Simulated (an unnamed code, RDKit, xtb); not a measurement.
# C4H8BF2N: ranking a sample of isomers

A sample of isomers of C4H8BF2N is drawn. Aim: find which of them has the lowest free energy at 298.15 K, then its properties. The sample is small against all isomers, and the most stable one of this formula need not be in it.

The funnel: GFN2-xTB relaxations, single points with a density functional, relaxations at PBE-D3(BJ)/def2-SVP, harmonic vibrations (at GFN2-xTB), and a last energy at a higher level. All values are calculated.

## Step 1: Possible bonding patterns

Isomers were taken from a list of plausible structures; this is a sample, not all of them. That gives 7 candidates.

```csv
label,SMILES,spin
c115,CC[C@H](C=N)B(F)F,singlet
c200,CCC(=N)CB(F)F,singlet
c242,N=CCCCB(F)F,singlet
c508,C/N=C\CCB(F)F,singlet
c604,[BH3-][N+]#CC(CF)CF,singlet
c906,CN(C)B/C(F)=C\F,singlet
c996,CC#[N+][BH2-][C@H](F)CF,singlet
```

Candidates are built by distance geometry, with a force field where one applies, in up to four conformers (letters a to d).

## Step 2: Cheap relaxation of all starts

All 28 starts are relaxed the same way. One of them, c115b (taken from a list of plausible isomers, embedded by distance geometry and UFF), in full:

Input file start.xyz:

```xyz
16
c115b
C     -1.663250     0.626957    -0.033673
C     -0.347785     0.239512    -0.779608
C      0.395261    -0.820332     0.017938
C      0.914218    -0.304951     1.351214
B      1.649102    -1.381442    -0.814491
F      2.681212    -0.513959    -1.276655
F      1.688802    -2.776799    -1.211479
N      0.604215    -0.863360     2.458837
H     -2.309051    -0.235349     0.097717
H     -1.433882     1.106351     0.940567
H     -2.185436     1.388877    -0.662087
H      0.262943     1.143666    -0.908086
H     -0.636193    -0.137100    -1.767697
H     -0.325357    -1.715229     0.240235
H      1.568526     0.573489     1.338479
H      0.079845    -1.711994     2.493245
```

Launch:

```console
$ xtb start.xyz --gfn 2 --opt
```

Log, cut to the lines that bear on the results:

```text
* xtb version 6.7.1
[...]
          :  # basis functions                  40          :
[...]
          :  # electrons                        46          :
[...]
          :  Hamiltonian                  GFN2-xTB          :
[...]
          :  net charge                          0          :
          :  unpaired electrons                  0          :
[...]
   *** convergence criteria satisfied after 12 iterations ***
[...]
   *** GEOMETRY OPTIMIZATION CONVERGED AFTER 20 ITERATIONS ***
[...]
   *** convergence criteria satisfied after 3 iterations ***
[...]
         ::                     SUMMARY                     ::
         :::::::::::::::::::::::::::::::::::::::::::::::::::::
         :: total energy             -26.330682754442 Eh    ::
         :: gradient norm              0.000979362120 Eh/a0 ::
         :: HOMO-LUMO gap              3.383923561906 eV    ::
         ::.................................................::
         :: SCC energy               -26.599077205007 Eh    ::
         :: -> isotropic ES            0.063895457703 Eh    ::
         :: -> anisotropic ES          0.001700278629 Eh    ::
         :: -> anisotropic XC          0.010271083302 Eh    ::
         :: -> dispersion             -0.009843396501 Eh    ::
         :: repulsion energy           0.268394450565 Eh    ::
         :: add. restraining           0.000000000000 Eh    ::
         :: total charge               0.000000000000 e     ::
         :::::::::::::::::::::::::::::::::::::::::::::::::::::
[...]
        23        2.0000           -0.3892111             -10.5910 (HOMO)
        24                         -0.2648542              -7.2071 (LUMO)
[...]
     #   Z          covCN         q      C6AA      α(0)
     1   6          3.752    -0.107    22.606     6.780
     2   6          3.802    -0.054    21.549     6.609
     3   6          3.775    -0.120    22.820     6.806
     4   6          2.823     0.088    26.029     8.360
     5   5          2.351     0.525    20.159     8.553
     6   9          0.723    -0.253    11.806     4.058
     7   9          0.723    -0.253    11.811     4.058
     8   7          1.771    -0.300    28.582     7.916
     9   1          0.925     0.041     2.438     2.442
    10   1          0.925     0.043     2.403     2.424
    11   1          0.925     0.044     2.396     2.421
    12   1          0.924     0.045     2.378     2.412
    13   1          0.924     0.037     2.492     2.469
    14   1          0.924     0.057     2.230     2.335
[...]
     #   Z sym  total        # sym  WBO       # sym  WBO       # sym  WBO
 ---------------------------------------------------------------------------
     1   6      3.995 --     2      1.019     9      0.987    11      0.986
                            10      0.985
     2   6      3.994 --     1      1.019    13      0.978    12      0.977
                             3      0.976
     3   6      3.993 --     2      0.976     5      0.967     4      0.966
                            14      0.956
     4   6      3.963 --     8      1.966     3      0.966    15      0.951
     5   5      3.256 --     6      1.086     7      1.085     3      0.967
     6   9      1.184 --     5      1.086
     7   9      1.183 --     5      1.085
     8   7      3.057 --     4      1.966    16      0.945
     9   1      0.998 --     1      0.987
    10   1      0.998 --     1      0.985
[...]
molecular dipole:
                 x           y           z       tot (Debye)
 q only:       -0.810       0.329      -0.112
   full:       -0.880       0.159      -0.483       2.582
molecular quadrupole (traceless):
[...]
          | TOTAL ENERGY              -26.330682754442 Eh   |
          | GRADIENT NORM               0.000979362120 Eh/α |
          | HOMO-LUMO GAP               3.383923561906 eV   |
           -------------------------------------------------
[...]
```

## Step 3: The minima found

28 of the 28 relaxations converged; 4 ended on a minimum already found. 24 distinct structures remain, the lowest 22 here:

```csv
label,start,SMILES after,spin,energy (kcal/mol)
c200b,drawn,CCC(=N)CB(F)F,singlet,0.0
c200d,drawn,CCC(=N)CB(F)F,singlet,0.3
c200c,drawn,CCC(=N)CB(F)F,singlet,0.8
c200a,drawn,CCC(=N)CB(F)F,singlet,0.8
c508a,drawn,C/N=C\CCB(F)F,singlet,2.9
c508b,drawn,C/N=C\CCB(F)F,singlet,3.2
c115b,drawn,CC[C@H](C=N)B(F)F,singlet,6.2
c115c,drawn,CC[C@H](C=N)B(F)F,singlet,6.2
c242c,drawn,N=CCCCB(F)F,singlet,6.8
c115d,drawn,CC[C@H](C=N)B(F)F,singlet,7.0
c242a,drawn,N=CCCCB(F)F,singlet,7.3
c242b,drawn,N=CCCCB(F)F,singlet,7.4
c242d,drawn,N=CCCCB(F)F,singlet,7.6
c115a,drawn,CC[C@H](C=N)B(F)F,singlet,8.3
c906b,drawn,CN(C)B/C(F)=C\F,singlet,45.0
c906c,drawn,CN(C)B/C(F)=C\F,singlet,45.4
c996a,drawn,CC#[N+][BH2-][C@H](F)CF,singlet,60.5
c996c,drawn,CC#[N+][BH2-][C@H](F)CF,singlet,61.1
c996b,drawn,CC#[N+][BH2-][C@H](F)CF,singlet,62.9
c996d,drawn,CC#[N+][BH2-][C@H](F)CF,singlet,63.5
c604c,drawn,[BH3-][N+]#CC(CF)CF,singlet,66.9
c604a,drawn,[BH3-][N+]#CC(CF)CF,singlet,66.9
```

## Step 4: Second filter: single points

A choice of the minima (the low ones first, few conformers of a pattern, up to a cap) and the lowest that fell apart get a single point at r2SCAN-D4/def2-SVP on the tight-binding geometry, and one at HF/STO-3G for comparison. The lowest singlets are also tried as triplets at the same geometry (label ending in t). Within 30 kcal/mol but not screened, among others: c200c, c200a, c115d, c242b, c242d, c115a. The first, c200b:

Input file input.yaml:

```yaml
basis:
  gaussian: {orbitals: def2-SVP}
crystal:
  periodic: [false, false, false]
  atoms:
    - {symbol: C, position_ang: [-1.897960, -2.457692, -1.223599]}
    - {symbol: C, position_ang: [-1.269708, -2.600088, 0.161072]}
    - {symbol: C, position_ang: [-0.430578, -1.395186, 0.517259]}
    - {symbol: C, position_ang: [0.827057, -1.209664, -0.293175]}
    - {symbol: B, position_ang: [0.566280, -0.703924, -1.768867]}
    - {symbol: F, position_ang: [1.196151, -1.212000, -2.812404]}
    - {symbol: F, position_ang: [-0.246256, 0.284884, -2.070206]}
    - {symbol: N, position_ang: [-0.686444, -0.550342, 1.410982]}
    - {symbol: H, position_ang: [-2.529204, -1.572610, -1.264909]}
    - {symbol: H, position_ang: [-1.130674, -2.365979, -1.991376]}
    - {symbol: H, position_ang: [-2.505167, -3.330722, -1.453187]}
    - {symbol: H, position_ang: [-0.640698, -3.492685, 0.184879]}
    - {symbol: H, position_ang: [-2.060367, -2.721047, 0.905853]}
    - {symbol: H, position_ang: [-1.549631, -0.706776, 1.927459]}
    - {symbol: H, position_ang: [1.394486, -2.141157, -0.308347]}
    - {symbol: H, position_ang: [1.423997, -0.454532, 0.223743]}
hamiltonian: {xc: {name: r2SCAN}, dispersion: d4}
scf: {lower_state_search: "off"}
```

Launch:

```console
$ dft run input.yaml --threads 4 --pin off --max-ram 7830MiB --events-out events.jsonl --progress --plain --runs-dir runs
```

Log, cut to the lines that bear on the results:

```text
Warning: RAYON_NUM_THREADS=4 ignored (pool sized by the plan → 4); use --threads N
Functional definition: r2SCAN
  name "r2SCAN"
[...]
1718 factors; their error is unknown
[...]
mean field -11866.63891064 eV, -436.0909364692 hartree, gradient 6.9e-6 eV, S^2 0.000000; 0 other end points of the search recorded, 0 dependent functions left out
reference -11866.63892161 eV, -436.0909368726 hartree; 31, 31 occupied and 121, 121 virtual orbitals, 1718 factors
Total energy: -11866.73796015 eV, -436.0945764716 hartree
Checks for a lower state left out: stability, starts, cluster_reference, orbital_swaps, neighbouring_geometries, increment
```

Run time: 1.7 s. Hardware: 4 threads of Arm Neoverse V2, shared host; peak memory 0.21 GiB.

Relative energies in kcal/mol, each column from its lowest structure that stays in one piece:

```csv
label,SMILES,spin,GFN2-xTB,HF/STO-3G,r2SCAN-D4/def2-SVP
c200b,CCC(=N)CB(F)F,singlet,0.0,1.5,0.0
c200d,CCC(=N)CB(F)F,singlet,0.3,0.0,0.3
c242a,N=CCCCB(F)F,singlet,7.3,6.4,4.6
c242c,N=CCCCB(F)F,singlet,6.8,5.2,6.9
c115c,CC[C@H](C=N)B(F)F,singlet,6.2,6.0,7.3
c115b,CC[C@H](C=N)B(F)F,singlet,6.2,6.0,7.3
c508a,C/N=C\CCB(F)F,singlet,2.9,6.1,12.2
c508b,C/N=C\CCB(F)F,singlet,3.2,6.5,12.3
c200bt,CCC(=N)CB(F)F,triplet,–,–,101.9
c242at,N=CCCCB(F)F,triplet,–,–,106.1
```

## Step 5: Refinement at PBE-D3(BJ)/def2-SVP

4 candidates are relaxed at PBE-D3(BJ)/def2-SVP (chosen among the lowest in one piece, one conformer a pattern). The first, c200b:

input.yaml, as its differences from that of step 4:

```diff
@@ -1,3 +1 @@
-basis:
-  gaussian: {orbitals: def2-SVP}
 crystal:
@@ -12,3 +10,3 @@
     - {symbol: F, position_ang: [-0.246256, 0.284884, -2.070206]}
-    - {symbol: N, position_ang: [-0.686444, -0.550342, 1.410982]}
+    - {symbol: "N", position_ang: [-0.686444, -0.550342, 1.410982]}
     - {symbol: H, position_ang: [-2.529204, -1.572610, -1.264909]}
@@ -21,3 +19,11 @@
     - {symbol: H, position_ang: [1.423997, -0.454532, 0.223743]}
-hamiltonian: {xc: {name: r2SCAN}, dispersion: d4}
-scf: {lower_state_search: "off"}
+basis:
+  gaussian:
+    orbitals: def2-SVP
+hamiltonian:
+  xc: {name: PBE}
+  dispersion: d3bj
+scf:
+  lower_state_search: "off"
+relax:
+  f_tol: 0.006
```

Launch:

```console
$ dft run input.yaml --threads 4 --pin off --max-ram 7830MiB --events-out events.jsonl --progress --plain --runs-dir runs
```

Log, cut to the lines that bear on the results:

```text
Warning: RAYON_NUM_THREADS=4 ignored (pool sized by the plan → 4); use --threads N
[...]
Functional definition: PBE
  name "PBE"
[...]
1718 factors; their error is unknown
[...]
mean field -11858.98495107 eV, -435.8096586430 hartree, gradient 3.9e-6 eV, S^2 0.000000; 0 other end points of the search recorded, 0 dependent functions left out
[...]
reference -11858.98498910 eV, -435.8096600407 hartree; 31, 31 occupied and 121, 121 virtual orbitals, 1718 factors
relax step   1: F+E_penalty+E_count = -11859.36164538 eV  Δ(F+E_penalty+E_count) = +0.000e0 eV  max|allowed force component| = 1.733e0 eV/Å  Δτ_max = 0.0000 Å  (21 SCF iters, accepted)
[...]
relax step   6: F+E_penalty+E_count = -11859.51850187 eV  Δ(F+E_penalty+E_count) = -3.325e-3 eV  max|allowed force component| = 8.036e-2 eV/Å  Δτ_max = 0.0546 Å  (22 SCF iters, accepted)
[...]
Atom 7 at    -0.571448    -0.546550     1.499661 Å, force    -0.000554    -0.002334    -0.000275 eV/Å
Atom 8 at    -2.335588    -1.622030    -1.548411 Å, force     0.000156    -0.000477     0.000067 eV/Å
Atom 9 at    -0.967965    -2.703986    -1.968828 Å, force    -0.000653     0.000058     0.000229 eV/Å
Atom 10 at    -2.515527    -3.401248    -1.440664 Å, force    -0.000317    -0.000057     0.000143 eV/Å
Atom 11 at    -0.828056    -3.481248     0.431022 Å, force    -0.000252     0.000696    -0.000152 eV/Å
Atom 12 at    -2.228542    -2.474292     0.875475 Å, force     0.000481     0.000142    -0.000279 eV/Å
Atom 13 at    -1.459690    -0.755310     1.992279 Å, force     0.000053     0.001604    -0.000146 eV/Å
Atom 14 at     1.329575    -2.213187    -0.494054 Å, force    -0.000020     0.000402    -0.000121 eV/Å
Atom 15 at     1.517471    -0.554723     0.168140 Å, force    -0.000076    -0.000342    -0.000024 eV/Å
Dipole moment:    -0.174492    -0.494381     0.030486 e Å
Checks for a lower state left out: stability, starts, cluster_reference, orbital_swaps, neighbouring_geometries, increment
```

Run time: 25 s. Hardware: 4 threads of Arm Neoverse V2, shared host; peak memory 0.21 GiB.

Energy change by step (eV): 0.0000, -0.1224, -0.1198, -0.1483, -0.1535, -0.1569, -0.1592, -0.1600, -0.1610, -0.1609, -0.1615, -0.1617, -0.1620, 0.0737, -0.1621, -0.1622, -0.1622, -0.1623, -0.1623, -0.1623.

After the run. Bond lengths: C1–C2 1.534 Å, C2–C3 1.522 Å, C3–C4 1.515 Å, C4–B5 1.572 Å, B5–F6 1.336 Å, B5–F7 1.333 Å, C3–N8 1.284 Å, C1–H9 1.108 Å, C1–H10 1.111 Å, C1–H11 1.108 Å, C2–H12 1.114 Å, C2–H13 1.110 Å, N8–H14 1.037 Å, C4–H15 1.110 Å, C4–H16 1.112 Å. Some angles: C1–C2–C3 114.7°, C2–C3–C4 115.9°, C2–C3–N8 125.4°, C4–C3–N8 118.7°, C3–C4–B5 113.9°, C4–B5–F6 121.9°, C4–B5–F7 121.9°, F6–B5–F7 116.2°, C1–C2–H12 109.0°, C1–C2–H13 110.2°.

## Step 6: Ranking at PBE-D3(BJ)/def2-SVP

```csv
label,spin,r2SCAN-D4/def2-SVP (kcal/mol),"PBE-D3(BJ)/def2-SVP, relaxed (kcal/mol)",time
c200b,singlet,0.0,0.0,25 s
c242a,singlet,4.6,4.6,15 s
c115c,singlet,7.3,7.1,11 s
c508a,singlet,12.2,12.1,9.3 s
```

c200b: Bond lengths: C1–C2 1.534 Å, C2–C3 1.522 Å, C3–C4 1.515 Å, C4–B5 1.572 Å, B5–F6 1.336 Å, B5–F7 1.333 Å, C3–N8 1.284 Å, C1–H9 1.108 Å, C1–H10 1.111 Å, C1–H11 1.108 Å, C2–H12 1.114 Å, C2–H13 1.110 Å, N8–H14 1.037 Å, C4–H15 1.110 Å, C4–H16 1.112 Å. Some angles: C1–C2–C3 114.7°, C2–C3–C4 115.9°, C2–C3–N8 125.4°, C4–C3–N8 118.7°, C3–C4–B5 113.9°, C4–B5–F6 121.9°, C4–B5–F7 121.9°, F6–B5–F7 116.2°, C1–C2–H12 109.0°, C1–C2–H13 110.2°.

c242a: Bond lengths: C1–C2 1.505 Å, C2–C3 1.531 Å, C3–C4 1.534 Å, C4–B5 1.564 Å, B5–F6 1.337 Å, B5–F7 1.337 Å, C1–N8 1.281 Å, N8–H9 1.034 Å, C1–H10 1.119 Å, C2–H11 1.115 Å, C2–H12 1.116 Å, C3–H13 1.110 Å, C3–H14 1.110 Å, C4–H15 1.114 Å, C4–H16 1.114 Å. Some angles: C1–C2–C3 115.8°, C2–C1–N8 122.4°, C2–C3–C4 114.1°, C3–C4–B5 116.0°, C4–B5–F6 122.6°, C4–B5–F7 121.7°, F6–B5–F7 115.7°, C1–C2–H11 106.9°, C1–C2–H12 107.8°, C3–C2–H11 110.6°.

c115c: Bond lengths: C1–C2 1.529 Å, C2–C3 1.543 Å, C3–C4 1.522 Å, C3–B5 1.580 Å, B5–F6 1.334 Å, B5–F7 1.333 Å, C4–N8 1.279 Å, C1–H9 1.110 Å, C1–H10 1.108 Å, C1–H11 1.111 Å, C2–H12 1.111 Å, C2–H13 1.111 Å, C3–H14 1.112 Å, C4–H15 1.115 Å, N8–H16 1.039 Å. Some angles: C1–C2–C3 113.1°, C2–C3–C4 112.4°, C2–C3–B5 112.8°, C4–C3–B5 104.9°, C3–C4–N8 128.8°, C3–B5–F6 121.4°, C3–B5–F7 121.8°, F6–B5–F7 116.7°, C1–C2–H12 109.7°, C1–C2–H13 110.0°.

c508a: Bond lengths: C2–C3 1.514 Å, C3–C4 1.531 Å, C4–B5 1.568 Å, B5–F6 1.335 Å, B5–F7 1.334 Å, C1–N8 1.451 Å, C2–N8 1.280 Å, C1–H9 1.115 Å, C1–H10 1.108 Å, C1–H11 1.115 Å, C2–H12 1.114 Å, C3–H13 1.114 Å, C3–H14 1.114 Å, C4–H15 1.114 Å, C4–H16 1.115 Å. Some angles: C2–C3–C4 114.0°, C3–C2–N8 127.4°, C3–C4–B5 116.2°, C4–B5–F6 122.3°, C4–B5–F7 121.5°, F6–B5–F7 116.2°, C1–N8–C2 118.4°, C2–C3–H13 108.7°, C2–C3–H14 108.8°, C4–C3–H13 110.4°.

## Step 7: Are they minima? Harmonic frequencies

The lowest few in one piece go on as finalists (c508a drops out). In this search the thermal terms come from GFN2-xTB at its own nearest minimum. The first, c200b:

Input file start.xyz:

```xyz
16
c200b
C     -1.816464    -2.559495    -1.266705
C     -1.352336    -2.526766     0.195390
C     -0.408868    -1.382681     0.539028
C      0.811427    -1.242275    -0.347529
B      0.509539    -0.592219    -1.746874
F      1.195452    -0.927234    -2.843336
F     -0.417696     0.353724    -1.899416
N     -0.571448    -0.546550     1.499661
H     -2.335588    -1.622030    -1.548411
H     -0.967965    -2.703986    -1.968828
H     -2.515527    -3.401248    -1.440664
H     -0.828056    -3.481248     0.431022
H     -2.228542    -2.474292     0.875475
H     -1.459690    -0.755310     1.992279
H      1.329575    -2.213187    -0.494054
H      1.517471    -0.554723     0.168140
```

Launch:

```console
$ xtb start.xyz --gfn 2 --ohess tight
```

Log, cut to the lines that bear on the results:

```text
* xtb version 6.7.1
[...]
          :  # basis functions                  40          :
[...]
          :  # electrons                        46          :
[...]
          :  Hamiltonian                  GFN2-xTB          :
[...]
          :  net charge                          0          :
          :  unpaired electrons                  0          :
[...]
   *** convergence criteria satisfied after 12 iterations ***
[...]
   *** GEOMETRY OPTIMIZATION CONVERGED AFTER 22 ITERATIONS ***
[...]
   *** convergence criteria satisfied after 3 iterations ***
[...]
         ::                     SUMMARY                     ::
         :::::::::::::::::::::::::::::::::::::::::::::::::::::
         :: total energy             -26.340513810952 Eh    ::
         :: gradient norm              0.000076168432 Eh/a0 ::
         :: HOMO-LUMO gap              3.761371227585 eV    ::
         ::.................................................::
         :: SCC energy               -26.609739009976 Eh    ::
         :: -> isotropic ES            0.066860418264 Eh    ::
         :: -> anisotropic ES          0.001946434969 Eh    ::
         :: -> anisotropic XC          0.009370038156 Eh    ::
         :: -> dispersion             -0.010132609276 Eh    ::
         :: repulsion energy           0.269225199024 Eh    ::
         :: add. restraining           0.000000000000 Eh    ::
         :: total charge              -0.000000000000 e     ::
         :::::::::::::::::::::::::::::::::::::::::::::::::::::
[...]
        23        2.0000           -0.3793132             -10.3216 (HOMO)
        24                         -0.2410854              -6.5603 (LUMO)
[...]
molecular dipole:
                 x           y           z       tot (Debye)
 q only:       -0.029      -0.719       0.399
   full:       -0.228      -1.039       0.269       2.788
molecular quadrupole (traceless):
[...]
          | TOTAL ENERGY              -26.340513810953 Eh   |
          | TOTAL ENTHALPY            -26.207513160521 Eh   |
          | TOTAL FREE ENERGY         -26.252584097575 Eh   |
          | GRADIENT NORM               0.000076147413 Eh/α |
[...]
```

## Step 8: Zero-point energy and free-energy terms

As xtb prints them, at 298.15 K, with its own treatment of low modes:

```csv
label,SMILES,spin,lowest mode (cm⁻¹),zero-point (kcal/mol),G − E (kcal/mol)
c200b,CCC(=N)CB(F)F,singlet,42,77.0,55.2
c242a,N=CCCCB(F)F,singlet,28,76.7,54.8
c115c,CC[C@H](C=N)B(F)F,singlet,32,77.1,55.0
```

## Step 9: The final energy

Each finalist gets a single point at CCSD(T)/def2-SVP + MP2/def2-TZVPP - MP2/def2-SVP.

c200b, CCSD(T)/def2-SVP:

Input file input.yaml:

```yaml
crystal:
  periodic: [false, false, false]
  atoms:
    - {symbol: C, position_ang: [-1.816464, -2.559495, -1.266705]}
    - {symbol: C, position_ang: [-1.352336, -2.526766, 0.195390]}
    - {symbol: C, position_ang: [-0.408868, -1.382681, 0.539028]}
    - {symbol: C, position_ang: [0.811427, -1.242275, -0.347529]}
    - {symbol: B, position_ang: [0.509539, -0.592219, -1.746874]}
    - {symbol: F, position_ang: [1.195452, -0.927234, -2.843336]}
    - {symbol: F, position_ang: [-0.417696, 0.353724, -1.899416]}
    - {symbol: "N", position_ang: [-0.571448, -0.546550, 1.499661]}
    - {symbol: H, position_ang: [-2.335588, -1.622030, -1.548411]}
    - {symbol: H, position_ang: [-0.967965, -2.703986, -1.968828]}
    - {symbol: H, position_ang: [-2.515527, -3.401248, -1.440664]}
    - {symbol: H, position_ang: [-0.828056, -3.481248, 0.431022]}
    - {symbol: H, position_ang: [-2.228542, -2.474292, 0.875475]}
    - {symbol: H, position_ang: [-1.459690, -0.755310, 1.992279]}
    - {symbol: H, position_ang: [1.329575, -2.213187, -0.494054]}
    - {symbol: H, position_ang: [1.517471, -0.554723, 0.168140]}
basis:
  gaussian:
    orbitals: def2-SVP
correlation:
  method: ccsd_t
  frozen_orbitals: {"N": 1, C: 1, F: 1, B: 1, H: 0}
```

Launch:

```console
$ dft run input.yaml --threads 4 --pin off --max-ram 7830MiB --events-out events.jsonl --progress --plain --runs-dir runs
```

Log, cut to the lines that bear on the results:

```text
Warning: RAYON_NUM_THREADS=4 ignored (pool sized by the plan → 4); use --threads N
Functional definition: HF
  name "HF"
[...]
1542 factors; integrals over basis functions are off by at most 1.1e-3 eV
[...]
mean field -11807.93543552 eV, -433.9336235492 hartree, gradient 4.6e-6 eV, S^2 0.000000; 0 other end points of the search recorded, 0 dependent functions left out
8 core orbitals not correlated: weight in the atoms' cores, before any rotation towards them, 1.000 or more for the frozen orbitals, at most 0.000 for the correlated occupied ones
reference -11807.93543552 eV, -433.9336235492 hartree; 23, 23 occupied and 121, 121 virtual orbitals, 1542 factors
second order -31.86785429 eV of doubles, -0.00000000 eV of singles
cycle   1  -32.52739151 eV  change   -6.6e-1 eV  update   1.3e-1
[...]
cycle   9  -33.49543945 eV  change   -1.7e-5 eV  update   2.5e-5
perturbative correction -0.96387771 eV, -0.0354218526 hartree
Total energy: -11842.39475268 eV, -435.1999800976 hartree
```

Run time: 41 s. Hardware: 4 threads of Arm Neoverse V2, shared host; peak memory 1.6 GiB.

(Continued in part 2 of 2.)
